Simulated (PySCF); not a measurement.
# LiPb⁺: changing the method, part 3 of 4

PySCF 2.14.0; each run moves one setting of the base script, with the edits that it forces.

## (4) Population analysis

Edit 2 changes step after the SCF: mp2 → analyze.

File input.py:

```python
from pyscf import gto, scf

mol = gto.M(
    atom='Li 0 0 0; Pb 0 0 2.502',
    basis='x2c-svpall',
    charge=1,
    spin=0,
    verbose=4,
)
mf = scf.UHF(mol)
mf = mf.sfx2c1e()
mf.kernel()
mf.analyze()
print('orbital energies (hartree):', [e[max(0, n-3):n+3].round(4) for e, n in zip(mf.mo_energy, mol.nelec)])
```

Started as:

```sh
$ python input.py
```

The program printed:

```text
[... 40 set-up lines left out, the same as in an earlier log ...]
init E= -20890.0077735202
[... the frontier-level lines of each cycle are left out ...]
cycle= 1 E= -20890.1209004327  delta_E= -0.113  |g|= 0.133  |ddm|= 0.95
cycle= 2 E= -20890.1599095669  delta_E= -0.039  |g|= 0.0656  |ddm|= 0.553
cycle= 3 E= -20890.164024329  delta_E= -0.00411  |g|= 0.0228  |ddm|= 0.137
cycle= 4 E= -20890.1653498179  delta_E= -0.00133  |g|= 0.00683  |ddm|= 0.0708
cycle= 5 E= -20890.1655347175  delta_E= -0.000185  |g|= 0.00142  |ddm|= 0.0338
cycle= 6 E= -20890.1655427867  delta_E= -8.07e-06  |g|= 0.000433  |ddm|= 0.0098
cycle= 7 E= -20890.1655431601  delta_E= -3.73e-07  |g|= 0.000127  |ddm|= 0.00241
cycle= 8 E= -20890.1655431984  delta_E= -3.83e-08  |g|= 5.53e-05  |ddm|= 0.000773
cycle= 9 E= -20890.165543213  delta_E= -1.46e-08  |g|= 2.55e-05  |ddm|= 0.000495
cycle= 10 E= -20890.1655432175  delta_E= -4.52e-09  |g|= 6.31e-06  |ddm|= 0.00039
cycle= 11 E= -20890.1655432177  delta_E= -1.89e-10  |g|= 1.32e-06  |ddm|= 9.1e-05
Extra cycle  E= -20890.1655432177  delta_E= -1.09e-11  |g|= 5.6e-07  |ddm|= 5.24e-06
converged SCF energy = -20890.1655432177  <S^2> = 7.4180662e-12  2S+1 = 1
**** SCF Summaries ****
Total Energy =                      -20890.165543217706727
Nuclear Repulsion Energy =              52.029414023309364
One-electron Energy =               -28669.509832574080065
Two-electron Energy =                 7727.314875333062446
Two-electron Coulomb Energy =         8118.058809250968807
DFT Exchange-Correlation Energy =     -390.743933917906361
**** MO energy ****
                             alpha | beta                alpha | beta
MO #1   energy= -3253.93620522563  | -3253.93620522533  occ= 1 | 1
MO #2   energy= -587.946985677067  | -587.946985674713  occ= 1 | 1
MO #3   energy= -506.655460609808  | -506.655460609015  occ= 1 | 1
MO #4   energy= -506.655460609804  | -506.655460609011  occ= 1 | 1
MO #5   energy= -506.654795950724  | -506.654795952692  occ= 1 | 1
MO #6   energy= -143.986287506142  | -143.986287504757  occ= 1 | 1
MO #7   energy= -120.228379336729  | -120.228379335275  occ= 1 | 1
MO #8   energy= -120.228379336677  | -120.228379335223  occ= 1 | 1
MO #9   energy= -120.225460527961  | -120.225460534351  occ= 1 | 1
MO #10  energy= -94.7523129705699  | -94.7523129689523  occ= 1 | 1
MO #11  energy= -94.7523129705475  | -94.7523129689299  occ= 1 | 1
MO #12  energy= -94.7493468411506  | -94.7493468415386  occ= 1 | 1
MO #13  energy= -94.7493468411421  | -94.7493468415301  occ= 1 | 1
MO #14  energy= -94.7483492224251  | -94.7483492221123  occ= 1 | 1
MO #15  energy= -34.2107869372454  | -34.2107869349634  occ= 1 | 1
MO #16  energy= -26.2620696633749  | -26.2620696599892  occ= 1 | 1
MO #17  energy= -26.2620696633452  | -26.2620696599594  occ= 1 | 1
MO #18  energy= -26.2550638547456  | -26.2550638654775  occ= 1 | 1
MO #19  energy= -16.6307446810614  | -16.6307446777394  occ= 1 | 1
MO #20  energy= -16.6307446810465  | -16.6307446777247  occ= 1 | 1
MO #21  energy= -16.6234501638539  | -16.6234501645669  occ= 1 | 1
MO #22  energy= -16.6234501636118  | -16.6234501643248  occ= 1 | 1
MO #23  energy= -16.621015347863   | -16.6210153473419  occ= 1 | 1
MO #24  energy= -6.34913684447068  | -6.34913683691531  occ= 1 | 1
MO #25  energy= -6.05098078129777  | -6.05098077829484  occ= 1 | 1
MO #26  energy= -6.0509807812899   | -6.05098077828696  occ= 1 | 1
MO #27  energy= -6.04482555484346  | -6.04482555473685  occ= 1 | 1
MO #28  energy= -6.04482555482594  | -6.04482555471933  occ= 1 | 1
MO #29  energy= -6.04113548348451  | -6.04113548434974  occ= 1 | 1
MO #30  energy= -6.0411354834699   | -6.04113548433511  occ= 1 | 1
MO #31  energy= -6.03990697167931  | -6.03990697274582  occ= 1 | 1
MO #32  energy= -4.05131912088802  | -4.05131910982439  occ= 1 | 1
MO #33  energy= -4.05131912071107  | -4.05131910964748  occ= 1 | 1
MO #34  energy= -4.03636127923846  | -4.03636128937815  occ= 1 | 1
MO #35  energy= -2.65783589334384  | -2.65783580160464  occ= 1 | 1
MO #36  energy= -1.29094495735443  | -1.29094494983373  occ= 1 | 1
MO #37  energy= -1.2909449573026   | -1.29094494978189  occ= 1 | 1
MO #38  energy= -1.27197608579864  | -1.27197608907494  occ= 1 | 1
MO #39  energy= -1.27197608546915  | -1.27197608874543  occ= 1 | 1
MO #40  energy= -1.26744194418197  | -1.26744193555726  occ= 1 | 1
MO #41  energy= -0.773578359927744 | -0.773578427196616 occ= 1 | 1
MO #42  energy= -0.424907801998652 | -0.424907860136068 occ= 1 | 1
MO #43  energy= -0.182969614005076 | -0.18296960020477  occ= 0 | 0
MO #44  energy= -0.182969613970766 | -0.182969600170476 occ= 0 | 0
MO #45  energy= -0.12990856622951  | -0.129908556497234 occ= 0 | 0
MO #46  energy= -0.0439792789541709 | -0.0439791599415182 occ= 0 | 0
MO #47  energy= -0.0439792789361175 | -0.0439791599234477 occ= 0 | 0
MO #48  energy= -0.0343498115024232 | -0.0343497808933795 occ= 0 | 0
MO #49  energy= 0.0503747279731841 | 0.0503747232643881 occ= 0 | 0
MO #50  energy= 0.178255300507596  | 0.178255294589627  occ= 0 | 0
MO #51  energy= 0.248122637427384  | 0.248122606655026  occ= 0 | 0
MO #52  energy= 0.248122637459588  | 0.248122606687081  occ= 0 | 0
MO #53  energy= 0.25237439155932   | 0.252374348618921  occ= 0 | 0
MO #54  energy= 0.286181636986665  | 0.286181630249719  occ= 0 | 0
MO #55  energy= 0.286181637678893  | 0.286181630941921  occ= 0 | 0
MO #56  energy= 0.33479650122233   | 0.334796434795718  occ= 0 | 0
MO #57  energy= 0.334796501322181  | 0.334796434895495  occ= 0 | 0
MO #58  energy= 0.436234406100675  | 0.436234367127427  occ= 0 | 0
MO #59  energy= 0.528334829956623  | 0.528334877082656  occ= 0 | 0
MO #60  energy= 0.528334830023134  | 0.528334877149116  occ= 0 | 0
MO #61  energy= 0.658217562453717  | 0.65821755328327   occ= 0 | 0
MO #62  energy= 1.76589739549023   | 1.76589740207859   occ= 0 | 0
MO #63  energy= 1.76589739550157   | 1.76589740208991   occ= 0 | 0
MO #64  energy= 1.7861400616803    | 1.78614006181876   occ= 0 | 0
MO #65  energy= 1.78614006169293   | 1.78614006183139   occ= 0 | 0
MO #66  energy= 1.79869702929258   | 1.7986970276518    occ= 0 | 0
MO #67  energy= 1.79869702947601   | 1.79869702783523   occ= 0 | 0
MO #68  energy= 1.81305815323995   | 1.81305815189812   occ= 0 | 0
MO #69  energy= 3.60726823473728   | 3.6072682467751    occ= 0 | 0
MO #70  energy= 3.60726823493471   | 3.60726824697285   occ= 0 | 0
MO #71  energy= 3.66507547792938   | 3.66507545343231   occ= 0 | 0

To work with the spin densities directly, `use mulliken_meta_spin()` only printing them here.

 ** Mulliken spin pop alpha/beta on meta-lowdin orthogonal AOs **
 ** Mulliken Spin Density (per AO)  **
spin_pop of  0 Li 1s        0.00000
spin_pop of  0 Li 2s        0.00000
spin_pop of  0 Li 3s        0.00000
spin_pop of  0 Li 2px       0.00000
spin_pop of  0 Li 2py       0.00000
spin_pop of  0 Li 2pz       0.00000
spin_pop of  0 Li 3px       0.00000
spin_pop of  0 Li 3py       0.00000
spin_pop of  0 Li 3pz       0.00000
spin_pop of  1 Pb 1s        0.00000
spin_pop of  1 Pb 2s        0.00000
spin_pop of  1 Pb 3s        0.00000
spin_pop of  1 Pb 4s        0.00000
spin_pop of  1 Pb 5s        0.00000
spin_pop of  1 Pb 6s        0.00000
spin_pop of  1 Pb 7s        0.00000
spin_pop of  1 Pb 2px       0.00000
spin_pop of  1 Pb 2py       0.00000
spin_pop of  1 Pb 2pz      -0.00000
spin_pop of  1 Pb 3px      -0.00000
spin_pop of  1 Pb 3py      -0.00000
spin_pop of  1 Pb 3pz       0.00000
spin_pop of  1 Pb 4px       0.00000
spin_pop of  1 Pb 4py       0.00000
spin_pop of  1 Pb 4pz       0.00000
spin_pop of  1 Pb 5px      -0.00000
spin_pop of  1 Pb 5py      -0.00000
spin_pop of  1 Pb 5pz       0.00000
spin_pop of  1 Pb 6px      -0.00000
spin_pop of  1 Pb 6py      -0.00000
spin_pop of  1 Pb 6pz      -0.00000
spin_pop of  1 Pb 7px      -0.00000
spin_pop of  1 Pb 7py      -0.00000
spin_pop of  1 Pb 7pz       0.00000
spin_pop of  1 Pb 8px      -0.00000
spin_pop of  1 Pb 8py      -0.00000
spin_pop of  1 Pb 8pz       0.00000
spin_pop of  1 Pb 3dxy      0.00000
spin_pop of  1 Pb 3dyz     -0.00000
spin_pop of  1 Pb 3dz^2     0.00000
spin_pop of  1 Pb 3dxz      0.00000
spin_pop of  1 Pb 3dx2-y2   -0.00000
spin_pop of  1 Pb 4dxy      0.00000
spin_pop of  1 Pb 4dyz      0.00000
spin_pop of  1 Pb 4dz^2     0.00000
spin_pop of  1 Pb 4dxz      0.00000
spin_pop of  1 Pb 4dx2-y2    0.00000
spin_pop of  1 Pb 5dxy      0.00000
spin_pop of  1 Pb 5dyz      0.00000
spin_pop of  1 Pb 5dz^2     0.00000
spin_pop of  1 Pb 5dxz      0.00000
spin_pop of  1 Pb 5dx2-y2    0.00000
spin_pop of  1 Pb 6dxy      0.00000
spin_pop of  1 Pb 6dyz     -0.00000
spin_pop of  1 Pb 6dz^2     0.00000
spin_pop of  1 Pb 6dxz     -0.00000
spin_pop of  1 Pb 6dx2-y2    0.00000
spin_pop of  1 Pb 4f-3      0.00000
spin_pop of  1 Pb 4f-2      0.00000
spin_pop of  1 Pb 4f-1      0.00000
spin_pop of  1 Pb 4f+0      0.00000
spin_pop of  1 Pb 4f+1      0.00000
spin_pop of  1 Pb 4f+2      0.00000
spin_pop of  1 Pb 4f+3      0.00000
spin_pop of  1 Pb 5f-3     -0.00000
spin_pop of  1 Pb 5f-2     -0.00000
spin_pop of  1 Pb 5f-1     -0.00000
spin_pop of  1 Pb 5f+0     -0.00000
spin_pop of  1 Pb 5f+1     -0.00000
spin_pop of  1 Pb 5f+2     -0.00000
spin_pop of  1 Pb 5f+3     -0.00000
 ** Mulliken Spin Density (per atom)  **
spin density of  0 Li =      0.00000
spin density of  1 Pb =     -0.00000
 ** Mulliken pop alpha/beta on meta-lowdin orthogonal AOs **
 ** Mulliken pop       alpha | beta **
pop of  0 Li 1s        0.99986 | 0.99986
pop of  0 Li 2s        0.12533 | 0.12532
pop of  0 Li 3s        0.00046 | 0.00046
pop of  0 Li 2px       0.00004 | 0.00004
pop of  0 Li 2py       0.00004 | 0.00004
pop of  0 Li 2pz       0.00539 | 0.00539
pop of  0 Li 3px       0.00001 | 0.00001
pop of  0 Li 3py       0.00001 | 0.00001
pop of  0 Li 3pz       0.00769 | 0.00769
pop of  1 Pb 1s        1.00000 | 1.00000
pop of  1 Pb 2s        1.00000 | 1.00000
pop of  1 Pb 3s        1.00000 | 1.00000
pop of  1 Pb 4s        1.00000 | 1.00000
pop of  1 Pb 5s        1.00000 | 1.00000
pop of  1 Pb 6s        0.96062 | 0.96062
pop of  1 Pb 7s        0.00200 | 0.00200
pop of  1 Pb 2px       1.00000 | 1.00000
pop of  1 Pb 2py       1.00000 | 1.00000
pop of  1 Pb 2pz       1.00000 | 1.00000
pop of  1 Pb 3px       1.00000 | 1.00000
pop of  1 Pb 3py       1.00000 | 1.00000
pop of  1 Pb 3pz       1.00000 | 1.00000
pop of  1 Pb 4px       1.00000 | 1.00000
pop of  1 Pb 4py       1.00000 | 1.00000
pop of  1 Pb 4pz       1.00000 | 1.00000
pop of  1 Pb 5px       0.99999 | 0.99999
pop of  1 Pb 5py       0.99999 | 0.99999
pop of  1 Pb 5pz       0.99998 | 0.99998
pop of  1 Pb 6px       0.00005 | 0.00005
pop of  1 Pb 6py       0.00005 | 0.00005
pop of  1 Pb 6pz       0.88716 | 0.88716
pop of  1 Pb 7px       0.00002 | 0.00002
pop of  1 Pb 7py       0.00002 | 0.00002
pop of  1 Pb 7pz       0.00244 | 0.00244
pop of  1 Pb 8px       0.00000 | 0.00000
pop of  1 Pb 8py       0.00000 | 0.00000
pop of  1 Pb 8pz       0.00019 | 0.00019
pop of  1 Pb 3dxy      1.00000 | 1.00000
pop of  1 Pb 3dyz      1.00000 | 1.00000
pop of  1 Pb 3dz^2     1.00000 | 1.00000
pop of  1 Pb 3dxz      1.00000 | 1.00000
pop of  1 Pb 3dx2-y2    1.00000 | 1.00000
pop of  1 Pb 4dxy      1.00000 | 1.00000
pop of  1 Pb 4dyz      1.00000 | 1.00000
pop of  1 Pb 4dz^2     1.00000 | 1.00000
pop of  1 Pb 4dxz      1.00000 | 1.00000
pop of  1 Pb 4dx2-y2    1.00000 | 1.00000
pop of  1 Pb 5dxy      0.99995 | 0.99995
pop of  1 Pb 5dyz      0.99988 | 0.99988
pop of  1 Pb 5dz^2     0.99973 | 0.99973
pop of  1 Pb 5dxz      0.99988 | 0.99988
pop of  1 Pb 5dx2-y2    0.99995 | 0.99995
pop of  1 Pb 6dxy      0.00004 | 0.00004
pop of  1 Pb 6dyz      0.00000 | 0.00000
pop of  1 Pb 6dz^2     0.00915 | 0.00915
pop of  1 Pb 6dxz      0.00000 | 0.00000
pop of  1 Pb 6dx2-y2    0.00004 | 0.00004
pop of  1 Pb 4f-3      1.00000 | 1.00000
pop of  1 Pb 4f-2      1.00000 | 1.00000
pop of  1 Pb 4f-1      1.00000 | 1.00000
pop of  1 Pb 4f+0      1.00000 | 1.00000
pop of  1 Pb 4f+1      1.00000 | 1.00000
pop of  1 Pb 4f+2      1.00000 | 1.00000
pop of  1 Pb 4f+3      1.00000 | 1.00000
pop of  1 Pb 5f-3      0.00000 | 0.00000
pop of  1 Pb 5f-2      0.00001 | 0.00001
pop of  1 Pb 5f-1      0.00002 | 0.00002
pop of  1 Pb 5f+0      0.00003 | 0.00003
pop of  1 Pb 5f+1      0.00002 | 0.00002
pop of  1 Pb 5f+2      0.00001 | 0.00001
pop of  1 Pb 5f+3      0.00000 | 0.00000
In total            42.00000 | 42.00000
 ** Mulliken atomic charges   ( Nelec_alpha | Nelec_beta ) **
charge of  0Li =      0.72239  (     1.13881      1.13881 )
charge of  1Pb =      0.27761  (    40.86119     40.86119 )
Dipole moment(X, Y, Z, Debye): -0.00000,  0.00000,  3.66008
orbital energies (hartree): [array([-1.2674, -0.7736, -0.4249, -0.183 , -0.183 , -0.1299]), array([-1.2674, -0.7736, -0.4249, -0.183 , -0.183 , -0.1299])]
```

Wall time 4.2 s (1 thread, shared host).

Result: E(SCF) = -20890.165543 Eh (no change), 11 cycles.

(Part 3 of 4 ends here.)
